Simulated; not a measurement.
# Filling a jellium sphere with rs = 5.95 bohr, 1 to 9 electrons, part 2 of 2

a radial solver, non-relativistic spin-polarised Kohn-Sham, LDA (Slater exchange, Perdew-Wang correlation), spherically averaged shells. The steps go on from the part before.

### Step 9. Electron number 8

Trying: add 1p down. Settings of this run:

```ini
kind = jellium
xc = PW
rs = 5.95  # bohr
electrons = 8
background = 8  # e
configuration = 1s2 1p6
```

The program writes no log. Results of the run, from its result record (rounded, main fields):

```text
status: converged
energy_total [hartree]: -0.503126507
energy_kinetic [hartree]: 0.2445265
energy_external [hartree]: -6.436201
energy_hartree [hartree]: 3.220963
energy_xc [hartree]: -0.7593054
energy_background [hartree]: 3.226891
orbitals [level, occupation, hartree, mean radius in bohr]:
  - ["1s up", 1, -0.107256, 7.96829]
  - ["1p up", 3, -0.0868962, 9.26522]
  - ["1s down", 1, -0.107256, 7.96829]
  - ["1p down", 3, -0.0868962, 9.26522]
r2_mean [bohr^2]: 87.40661
mag [bohr magneton]: 0
err: 5.1e-12
spill_out [electrons]: 1.080327
alpha [bohr^3]: 2124.31
```

Trying: add 1d up. Changed: configuration = 1s2 1p(up 3, down 2) 1d(up 1, down 0).

Result:

```text
status: converged
energy_total [hartree]: -0.479638588
energy_kinetic [hartree]: 0.2674036
energy_external [hartree]: -6.416018
energy_hartree [hartree]: 3.199772
energy_xc [hartree]: -0.757687
energy_background [hartree]: 3.226891
orbitals [level, occupation, hartree, mean radius in bohr]:
  - ["1s up", 1, -0.11321, 7.89937]
  - ["1p up", 3, -0.0924969, 9.17379]
  - ["1d up", 1, -0.0653009, 10.2808]
  - ["1s down", 1, -0.106692, 7.82524]
  - ["1p down", 2, -0.0855514, 9.22892]
r2_mean [bohr^2]: 88.62047
mag [bohr magneton]: 2
err: 1.1e-11
spill_out [electrons]: 1.133669
```

Trying: add 1d down. Changed: configuration = 1s2 1p(up 3, down 2) 1d(up 0, down 1).

Result:

```text
status: converged
energy_total [hartree]: -0.47641667
energy_kinetic [hartree]: 0.2664567
energy_external [hartree]: -6.413327
energy_hartree [hartree]: 3.19716
energy_xc [hartree]: -0.7535975
energy_background [hartree]: 3.226891
orbitals [level, occupation, hartree, mean radius in bohr]:
  - ["1s up", 1, -0.111052, 7.79712]
  - ["1p up", 3, -0.0897662, 9.14533]
  - ["1s down", 1, -0.109846, 7.93223]
  - ["1p down", 2, -0.0892944, 9.24826]
  - ["1d down", 1, -0.0625359, 10.3802]
r2_mean [bohr^2]: 88.80795
mag [bohr magneton]: 0
err: 8.9e-10
spill_out [electrons]: 1.144794
```

The cation, at the same background. Changed: electrons = 7, configuration = 1s2 1p(up 2, down 3).

Result:

```text
status: converged
energy_total [hartree]: -0.37825249
energy_kinetic [hartree]: 0.2325247
energy_external [hartree]: -5.766742
energy_hartree [hartree]: 2.599203
energy_xc [hartree]: -0.6701292
energy_background [hartree]: 3.226891
orbitals [level, occupation, hartree, mean radius in bohr]:
  - ["1s up", 1, -0.18583, 7.62622]
  - ["1p up", 2, -0.163606, 8.85891]
  - ["1s down", 1, -0.190062, 7.60763]
  - ["1p down", 3, -0.167744, 8.79642]
r2_mean [bohr^2]: 78.5348
mag [bohr magneton]: -1
err: 1.5e-09
spill_out [electrons]: 0.6405677
```

The anion, at the same background (1s2 1p6 1d(up 1, down 0)): an occupied level came out unbound, so its energy isn't used.

| candidate | configuration | above the lowest (eV) |
| --- | --- | --- |
| add 1p down | 1s2 1p6 | lowest |
| add 1d up | 1s2 1p(up 3, down 2) 1d(up 1, down 0) | 0.639 |
| add 1d down | 1s2 1p(up 3, down 2) 1d(up 0, down 1) | 0.727 |

The series goes on from 1s2 1p6.

From the same record, its empty bound levels (hartree) and its density (bohr, e/bohr³):

```text
empty: [["1d up", -0.060236], ["2s up", -0.044682], ["1f up", -0.02994], ["1d down", -0.060236], ["2s down", -0.044682], ["1f down", -0.02994]]
r: [0.374, 1.314, 2.253, 3.193, 4.133, 5.073, 6.012, 6.952, 7.892, 8.831, 9.771, 10.71, 11.65, 12.59, 13.53, 14.47, 15.41, 16.35, 17.29, 18.23]
n: [0.0006022, 0.0006681, 0.0007992, 0.0009776, 0.001175, 0.001356, 0.00148, 0.001509, 0.001419, 0.001217, 0.0009386, 0.0006466, 0.0003973, 0.0002209, 0.0001139, 5.558e-05, 2.602e-05, 1.181e-05, 5.24e-06, 2.285e-06]
```

### Step 10. Electron number 9

Trying: add 1d up. Settings of this run:

```ini
kind = jellium
xc = PW
rs = 5.95  # bohr
electrons = 9
background = 9  # e
configuration = 1s2 1p6 1d(up 1, down 0)
```

The program writes no log. Results of the run, from its result record (rounded, main fields):

```text
status: converged
energy_total [hartree]: -0.556841379
energy_kinetic [hartree]: 0.2859995
energy_external [hartree]: -7.823303
energy_hartree [hartree]: 3.908847
energy_xc [hartree]: -0.8551822
energy_background [hartree]: 3.926797
orbitals [level, occupation, hartree, mean radius in bohr]:
  - ["1s up", 1, -0.111156, 8.22825]
  - ["1p up", 3, -0.0920819, 9.51263]
  - ["1d up", 1, -0.0667893, 10.5955]
  - ["1s down", 1, -0.108744, 8.1269]
  - ["1p down", 3, -0.089163, 9.48924]
r2_mean [bohr^2]: 94.86834
mag [bohr magneton]: 1
err: 1.9e-10
spill_out [electrons]: 1.200607
```

Trying: add 2s up. Changed: configuration = 1s2 1p6 2s(up 1, down 0).

Result:

```text
status: converged
energy_total [hartree]: -0.541468887
energy_kinetic [hartree]: 0.2820402
energy_external [hartree]: -7.793851
energy_hartree [hartree]: 3.883761
energy_xc [hartree]: -0.8402163
energy_background [hartree]: 3.926797
orbitals [level, occupation, hartree, mean radius in bohr]:
  - ["1s up", 1, -0.112979, 8.28562]
  - ["1p up", 3, -0.0941658, 9.59655]
  - ["2s up", 1, -0.0538881, 9.39905]
  - ["1s down", 1, -0.109546, 8.62716]
  - ["1p down", 3, -0.0923415, 9.67584]
r2_mean [bohr^2]: 96.98314
mag [bohr magneton]: 1
err: 9.4e-10
spill_out [electrons]: 1.400326
```

The cation, at the same background. Changed: electrons = 8, configuration = 1s2 1p6.

Result:

```text
status: converged
energy_total [hartree]: -0.455005717
energy_kinetic [hartree]: 0.2541528
energy_external [hartree]: -7.11968
energy_hartree [hartree]: 3.252312
energy_xc [hartree]: -0.768587
energy_background [hartree]: 3.926797
orbitals [level, occupation, hartree, mean radius in bohr]:
  - ["1s up", 1, -0.185187, 7.95314]
  - ["1p up", 3, -0.164786, 9.15683]
  - ["1s down", 1, -0.185187, 7.95314]
  - ["1p down", 3, -0.164786, 9.15683]
r2_mean [bohr^2]: 85.3607
mag [bohr magneton]: 0
err: 2e-10
spill_out [electrons]: 0.712539
```

The anion, at the same background (1s2 1p6 1d(up 2, down 0)): an occupied level came out unbound, so its energy isn't used.

| candidate | configuration | above the lowest (eV) |
| --- | --- | --- |
| add 1d up | 1s2 1p6 1d(up 1, down 0) | lowest |
| add 2s up | 1s2 1p6 2s(up 1, down 0) | 0.418 |

The series goes on from 1s2 1p6 1d(up 1, down 0).

### Step 11. Trends over these counts

| N | configuration | unpaired | E/N (eV) | ionisation (eV) | affinity (eV) | second difference (eV) | spill-out (e) |
| --- | --- | --- | --- | --- | --- | --- | --- |
| 1 | 1s(up 1, down 0) | 1 | -1.358 | - | - | - | 0.26 |
| 2 | 1s2 | 0 | -1.594 | 3.86 | - | 0.556 | 0.39 |
| 3 | 1s2 1p(up 1, down 0) | 1 | -1.488 | 3.04 | - | -0.397 | 0.60 |
| 4 | 1s2 1p(up 2, down 0) | 2 | -1.534 | 3.32 | - | -0.246 | 0.72 |
| 5 | 1s2 1p(up 3, down 0) | 3 | -1.610 | 3.46 | - | 0.222 | 0.81 |
| 6 | 1s2 1p(up 3, down 1) | 2 | -1.625 | 3.16 | 1.06 | -0.205 | 0.92 |
| 7 | 1s2 1p(up 3, down 2) | 1 | -1.664 | 3.31 | 1.24 | -0.143 | 1.01 |
| 8 | 1s2 1p6 | 0 | -1.711 | 3.40 | - | 0.582 | 1.08 |
| 9 | 1s2 1p6 1d(up 1, down 0) | 1 | -1.684 | 2.77 | - | - | 1.20 |

The second difference is E(N+1) + E(N-1) - 2E(N) of neutral clusters.

Density of N = 9:

r (bohr), 1000 × density and a bar:
```
     0.39       0.57 ############
     1.86       0.69 ##############
     3.33       0.93 ###################
     4.79       1.22 #########################
     6.26       1.44 #############################
     7.73       1.47 ##############################
     9.20       1.23 #########################
    10.67       0.80 ################
    12.14       0.40 ########
    13.61       0.16 ###
    15.07       0.05 #
    16.54       0.02 
    18.01       0.00 
    19.48       0.00
```

### Step 12. Results

The summary covers parts 1 to 2.

```
                 quantity                              value
       closed shells at N                            2 and 8
largest second difference  0.582 eV at N = 8 (of N = 2 to 8)
  most unpaired electrons                         3 at N = 5
      ionisation energies                    2.77 to 3.86 eV
  polarisability at N = 2                        576.8 bohr³
   configuration at N = 9           1s2 1p6 1d(up 1, down 0)
```

In words: All occupied shells are full at N = 2 and 8; the largest second difference falls on N = 8. Among the lowest states kept at each count, up to 3 electrons are unpaired (N = 5), since exchange favours parallel spins. The polarisability at N = 2 is 1.37 times the classical R³, since electrons spill past the background. The anion gave no bound, converged state at N = 2, 3, 4, 5, 8 and 9; semilocal functionals bind extra electrons too weakly, through self-interaction. The ions keep the filling of the neutral cluster, less or plus one electron, without a search of their own. The model keeps every shell spherical, so real clusters and dots, which can deform, may order levels otherwise.
